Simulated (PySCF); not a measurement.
# C₅H₈AlN: runs on many settings, part 2 of 2

PySCF 2.14.0. Atoms count from 0.

### 5 Shielding tensors: X3LYP/pcSseg-1

What the job is given:

```
{"job": {"kind": "nmr", "xc": "X3LYP", "basis": "pcSseg-1", "pop": false}, "charge": 0, "multiplicity": 1}
Al     2.525504    -0.373952    -0.024724
N      0.577340     0.047386    -0.063063
C     -0.157154    -1.042513     0.087592
C     -1.536883    -0.998495     0.150689
C     -2.160900     0.238468     0.052696
C     -1.382286     1.375064    -0.104474
C     -0.006086     1.230441    -0.157488
H      2.567356    -1.009430     1.419817
H      2.557802    -1.400459    -1.222055
H      3.108204     1.070674    -0.237546
H      0.414553    -1.960554     0.157335
H     -2.110637    -1.902822     0.275947
H     -3.236852     0.314190     0.101042
H     -1.831871     2.352134    -0.181267
H      0.667497     2.067858    -0.276413
```

Level: GIAO X3LYP/pcSseg-1 NMR shielding, non-relativistic, gas phase.

The program printed:

```text
coarse grid: 13080 points
cycle   1  E = -492.2784562785  dE =  9.800e-01  |g| = 2.915e-01  |ddm| = 3.602e+00
cycle   2  E = -492.2897316833  dE = -1.128e-02  |g| = 2.578e-01  |ddm| = 6.221e-01
cycle   3  E = -492.3045372324  dE = -1.481e-02  |g| = 7.721e-02  |ddm| = 2.344e-01
cycle   4  E = -492.3059410398  dE = -1.404e-03  |g| = 1.854e-02  |ddm| = 8.240e-02
cycle   5  E = -492.3060152218  dE = -7.418e-05  |g| = 1.015e-02  |ddm| = 2.714e-02
cycle   6  E = -492.3060383863  dE = -2.316e-05  |g| = 3.393e-03  |ddm| = 9.453e-03
cycle   7  E = -492.3060410456  dE = -2.659e-06  |g| = 4.999e-04  |ddm| = 2.838e-03
final grid: 121904 points
cycle   8  E = -492.3553650538  dE = -3.223e-05  |g| = 4.969e-03  |ddm| = 3.136e-02
cycle   9  E = -492.3553640811  dE =  9.727e-07  |g| = 5.426e-03  |ddm| = 9.650e-03
cycle  10  E = -492.3553714261  dE = -7.345e-06  |g| = 5.991e-04  |ddm| = 4.952e-03
cycle  11  E = -492.3553714820  dE = -5.593e-08  |g| = 3.067e-04  |ddm| = 5.460e-04
cycle  12  E = -492.3553715011  dE = -1.904e-08  |g| = 6.556e-05  |ddm| = 2.567e-04
cycle  13  E = -492.3553715019  dE = -8.497e-10  |g| = 3.429e-05  |ddm| = 8.660e-05
cycle  14  E = -492.3553715023  dE = -3.234e-10  |g| = 3.239e-06  |ddm| = 3.127e-05
converged SCF energy = -492.3553715023

GIAO shielding tensors (ppm)
atom      isotropic    diamagn.    paramagn.     s11        s22        s33       span
  0 Al     412.503     795.182    -382.678    384.779    413.624    439.106     54.327
  1 N      -26.293     329.753    -356.046   -201.835   -152.248    275.205    477.040
  2 C       24.310     252.269    -227.959    -80.774      4.231    149.473    230.248
  3 C       51.760     256.070    -204.310    -60.684     41.312    174.653    235.336
  4 C       34.734     253.423    -218.689    -83.501      8.342    179.360    262.861
  5 C       50.728     257.151    -206.423    -62.291     40.399    174.075    236.366
  6 C       28.819     249.144    -220.324    -77.222     12.930    150.749    227.972
  7 H       27.330      29.954      -2.624     24.129     26.689     31.172      7.042
  8 H       27.277      29.977      -2.700     24.072     26.725     31.033      6.961
  9 H       27.490      30.076      -2.586     23.744     27.226     31.501      7.757
 10 H       22.502      31.418      -8.916     17.439     21.342     28.725     11.286
 11 H       24.184      30.532      -6.348     21.251     24.014     27.287      6.036
 12 H       23.724      29.640      -5.916     20.939     23.379     26.855      5.916
 13 H       24.189      30.314      -6.126     21.387     23.971     27.208      5.821
 14 H       22.844      31.116      -8.272     18.315     22.633     27.584      9.269
```

Wall time 21 s (1 thread of Arm Neoverse V1, shared host); peak memory 0.77 GiB.

This run: σ C2 26.6, C4 34.7, C3 51.2, Al0 412.5, H10 22.67, H12 23.72 ppm (means over like atoms).

### 6 TDDFT and polarisability: LC-wPBE/ANO-RCC-VDZP

The job, as its differences from that of step 5:

```diff
@@ -1,2 +1,2 @@
-{"job": {"kind": "nmr", "xc": "X3LYP", "basis": "pcSseg-1", "pop": false}, "charge": 0, "multiplicity": 1}
+{"job": {"kind": "uv", "xc": "LC-wPBE", "basis": "ANO-RCC-VDZP", "nstates": 3, "ntriplets": 2, "tda": true}, "charge": 0, "multiplicity": 1}
 Al     2.525504    -0.373952    -0.024724
```

With the program's defaults for keys left out, this is: TDA LC-wPBE/ANO-RCC-VDZP, vertical, gas phase, core orbitals frozen in the response.

The program printed:

```text
coarse grid: 13080 points
cycle   1  E = -492.2186539274  dE =  1.454e+00  |g| = 3.191e-01  |ddm| = 5.315e+00
cycle   2  E = -492.2524686946  dE = -3.381e-02  |g| = 1.542e-01  |ddm| = 5.520e-01
cycle   3  E = -492.2572217445  dE = -4.753e-03  |g| = 5.849e-02  |ddm| = 1.627e-01
cycle   4  E = -492.2580402174  dE = -8.185e-04  |g| = 1.570e-02  |ddm| = 7.136e-02
cycle   5  E = -492.2580892274  dE = -4.901e-05  |g| = 4.805e-03  |ddm| = 1.783e-02
cycle   6  E = -492.2580955051  dE = -6.278e-06  |g| = 1.619e-03  |ddm| = 5.822e-03
final grid: 121904 points
cycle   7  E = -492.2494119639  dE = -5.066e-05  |g| = 4.318e-03  |ddm| = 3.411e-02
cycle   8  E = -492.2494157864  dE = -3.823e-06  |g| = 2.833e-03  |ddm| = 5.590e-03
cycle   9  E = -492.2494170378  dE = -1.251e-06  |g| = 3.917e-04  |ddm| = 2.121e-03
cycle  10  E = -492.2494170649  dE = -2.714e-08  |g| = 2.170e-04  |ddm| = 4.437e-04
cycle  11  E = -492.2494170747  dE = -9.823e-09  |g| = 4.706e-05  |ddm| = 1.938e-04
cycle  12  E = -492.2494170753  dE = -5.582e-10  |g| = 1.677e-05  |ddm| = 6.127e-05
converged SCF energy = -492.2494170753

Static polarisability (au): isotropic 82.396, principal 55.554 89.051 102.584

Singlet excitations
state   eV       nm        f      main configurations
  1   5.7871    214.2   0.04683   H-2->L 0.59, H-4->L+1 0.18, H->L 0.14
  2   6.1223    202.5   0.05691   H->L 0.78, H->L+1 0.08
  3   6.3742    194.5   0.00070   H-1->L 0.76, H-3->L 0.17

Triplet excitations (Tamm-Dancoff, eV): 4.2142 4.4521
```

Run time: 66 s. Hardware: 1 thread of Arm Neoverse V1, shared host; peak memory 0.68 GiB.

This run: HOMO -9.92 eV, LUMO 0.21 eV; lowest singlet 5.79 eV.

### 7 Run by run: NMR shifts

Shifts (ppm) of some atoms, chosen among heavy atoms and hydrogens apart, means over like atoms, with basis size and wall time:

| run | C2 | C4 | C3 | H12 | H11 | H7 | N1 | functions | time |
| --- | --- | --- | --- | --- | --- | --- | --- | --- | --- |
| PBE0/pcSseg-1 | 155.0 | 146.8 | 130.2 | 8.22 | 7.75 | 4.57 | 286.6 | 166 | 23 s |
| X3LYP/pcSseg-1 | 155.6 | 147.4 | 130.9 | 8.09 | 7.62 | 4.44 | 293.0 | 166 | 21 s |

### 8 Run by run: electronic excitations

Excitations and ground-state properties, with basis size and wall time:

| run | lowest singlet (eV) | brightest (eV) | f | gap (eV) | α (Å³) | μ (D) | functions | time |
| --- | --- | --- | --- | --- | --- | --- | --- | --- |
| PBE0/def2-SVPD | 4.11 | 5.70 | 0.063 | 5.02 | 13.97 | 6.90 | 208 | 29 s |
| LC-wPBE/ANO-RCC-VDZP | 5.79 | 6.12 | 0.057 | 10.13 | 12.21 | 7.19 | 142 | 66 s |

### 9 Results

This closing draws on all 2 parts.

| quantity | value |
| --- | --- |
| ¹³C shifts against TMS (PBE0/pcSseg-1, means over atoms taken as alike) | 155.0, 146.8, 130.2 ppm |
| ¹H shifts against TMS (PBE0/pcSseg-1, means over atoms taken as alike) | 9.25, 8.22, 7.75, 4.57 ppm |
| ²⁷Al shifts against AlH4- (PBE0/pcSseg-1) | 73.5 ppm |
| ¹⁵N shifts against NH3 (PBE0/pcSseg-1) | 286.6 ppm |
| lowest singlet (PBE0/def2-SVPD) | 4.11 eV (302 nm), f = 0.036 |
| brightest single state of those computed | state 6, 5.70 eV, f = 0.063 |
| lowest triplet | 3.80 eV |
| range of the shift of N1 | 286.6 to 293.0 ppm |
| range of the lowest singlet | 4.11 to 5.79 eV |
| property runs in this session | 5, of which 0 failed and 1 gave unsound results |

Single values in the summary come from the first run of each kind that ended normally (PBE0/pcSseg-1; PBE0/def2-SVPD), which need not be the best level. At PBE0/pcSseg-1: Shielding is most anisotropic at N1 (span 474 ppm, paramagnetic term -349 ppm). NICS(1)zz of -28 ppm above the planar ring from N1 marks a diatropic (aromatic) ring current. The first singlet state (HOMO→LUMO 0.98) lies at 4.11 eV and is weak; of the 6 states computed, the strongest absorption comes from state 6 at 5.70 eV (the last computed, so partners may be missing). The lowest triplet lies 0.31 eV below the lowest singlet (triplets in Tamm-Dancoff, singlets in full TDDFT). Among the atoms with a shift in every run: In ppm, N1 moves most: its shift spreads over 6.4 ppm, from 286.6 (PBE0/pcSseg-1) to 293.0 (X3LYP/pcSseg-1). The lowest singlet runs from 4.11 eV (PBE0/def2-SVPD) to 5.79 eV (LC-wPBE/ANO-RCC-VDZP), while the orbital gap spans 5.02 to 10.13 eV. The lowest state need not be the same one in every run. The runs solved for a few states only, so the brightest column depends on that window.
